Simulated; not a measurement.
# CuReO2 (NaFeO2 type): one cell, many starting occupations

Method: DFT PBE without U, plane waves, PAW.

### Step 1. Starting point

The structure is trigonal, space group R-3m (No. 166). The conventional cell has a = 2.935 Å, b = 2.935 Å, c = 15.985 Å, α = 90.00°, β = 90.00°, γ = 120.00°. Cu (site symmetry -3m) has 6 O at 2.33 Å as nearest neighbours. Re (site symmetry -3m) is surrounded by 6 O at 2.00 Å. O (site symmetry 3m) is surrounded by 3 Re at 2.00 Å and 3 Cu at 2.33 Å.

Coordinates:

```xyz
4
Lattice="1.4677 0.8474 5.3284 -1.4677 0.8474 5.3284 0.0000 -1.6948 5.3284" Properties=species:S:1:pos:R:3 pbc="T T T"
Cu    0.0000    0.0000    7.9926
Re    0.0000    0.0000    0.0000
O     0.0000    0.0000    4.2633
O     0.0000    0.0000   11.7220
```

Magnetic order typed: ferromagnetic.

The runs: from atoms, symmetry kept, no search; natural orbitals of the symmetric run, filled by rank; random orbitals: single harmonics, high spin; random orbitals: fully mixed, high spin; random orbitals: mixed in pairs, high spin; from atoms, default search.

### Step 2. From atoms, symmetry kept, no search

Input file input.yaml:

```yaml
crystal:
  lattice:
    - [1.46773255, 0.84739578, 5.32842925]
    - [-1.46773255, 0.84739578, 5.32842925]
    - [0.0, -1.69479157, 5.32842925]
  atoms:
    - { symbol: Cu, position: [0.5, 0.5, 0.5] }
    - { symbol: Re, position: [0.0, 0.0, 0.0], spin: 4.0 }
    - { symbol: O, position: [0.2667, 0.2667, 0.2667] }
    - { symbol: O, position: [0.7333, 0.7333, 0.7333] }
basis:
  ecutwfc: 420
  ecutrho_ratio: 4
kpoints:
  mp_grid: { grid: [7, 7, 7] }
hamiltonian:
  xc: pbe
scf:
  occupations: { method: gaussian, width: 0.05 }
  lower_state_search: "off"
  max_iter: 150
output:
  forces: true
  stress: true
  eigenvalues: true
  populations: true
  hubbard: { sites: [{ site: 1, l: d }] }
magnetization:
  spin_polarized: true
```

Run with:

```
$ dft run input.yaml --threads 2 --pin off --max-ram 3072MiB --backend cpu --events-out ev --progress --plain --runs-dir out
```

Q: Estimate wall time and peak memory on 2 threads of Arm Neoverse N1, shared host.

About 16 s, with a peak of 0.44 GiB.
